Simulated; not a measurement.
**InBi: a single-point run**

Wanted: a converged single-point run for InBi, and a check of what comes out. The structure is shown as the input types it. The cell is built on a prototype (zincblende) and needn't be the phase found in nature.

Computed with an electronic-structure code (density functional or hybrid calculation with the settings of its input, plane waves (as first typed), unless a step's input says otherwise).

6 further runs of the same task are left out: 1 for a known fault of the program, 5 that didn't finish.

### 1 The starting structure

The structure is cubic, space group F-43m (No. 216). The conventional cell has a = 6.762 Å, b = 6.762 Å, c = 6.762 Å, α = 90.00°, β = 90.00°, γ = 90.00°. In (site symmetry -43m) is surrounded by 4 Bi at 2.93 Å. Bi (site symmetry -43m) has 4 In at 2.93 Å as nearest neighbours.

The input asks for a charge of -0.05 e on the cell.

Coordinates:

```cif
data_structure
_symmetry_space_group_name_H-M 'F-43m'
_symmetry_Int_Tables_number 216
_cell_length_a 6.7616
_cell_length_b 6.7616
_cell_length_c 6.7616
_cell_angle_alpha 90.000
_cell_angle_beta 90.000
_cell_angle_gamma 90.000
_cell_volume 309.13
loop_
_atom_site_label
_atom_site_type_symbol
_atom_site_symmetry_multiplicity
_atom_site_Wyckoff_symbol
_atom_site_fract_x
_atom_site_fract_y
_atom_site_fract_z
_atom_site_occupancy
In1 In 4 a 0.00000 0.00000 0.00000 1
Bi1 Bi 4 d 0.25000 0.25000 0.75000 1
```

### 2 The run

Contents of input.yaml:

```yaml
crystal:
  lattice:
    - [0.0, 3.3807788099, 3.3807788099]
    - [3.3807788099, 0.0, 3.3807788099]
    - [3.3807788099, 3.3807788099, 0.0]
  atoms:
    - { symbol: In, position: [0.0, 0.0, 0.0] }
    - { symbol: Bi, position: [0.25, 0.25, 0.25] }
kpoints:
  mp_grid: { grid: [4, 4, 4] }
hamiltonian:
  xc: pbe
scf:
  occupations: { method: fermi_dirac, width: 0.02 }
  n_extra_bands: 4
  max_iter: 60
output:
  forces: true
  stress: true
  eigenvalues: true
total_charge: -0.05
```

Run with:

```sh
$ dft run input.yaml --threads 4 --pin off --max-ram 3686MiB --backend cpu --events-out ev --progress --plain --runs-dir out
```

Q: Will this input give a usable result? If not, why, and what should change?

The run converged and reported no error. Convergence says nothing about whether the input makes sense.

Look at the input: total_charge is -0.05. The typed charge changes the electron count, so this is no longer the system that was meant.

Run again and compare: delete total_charge (the default then holds).

Timing: of two timed runs behind this (inputs of 2 atoms), the shorter took 1 s of wall time and the longer 1.3 s, on 4 threads (processor not recorded). For example: PBE single point, 1 s. The program was a development build.
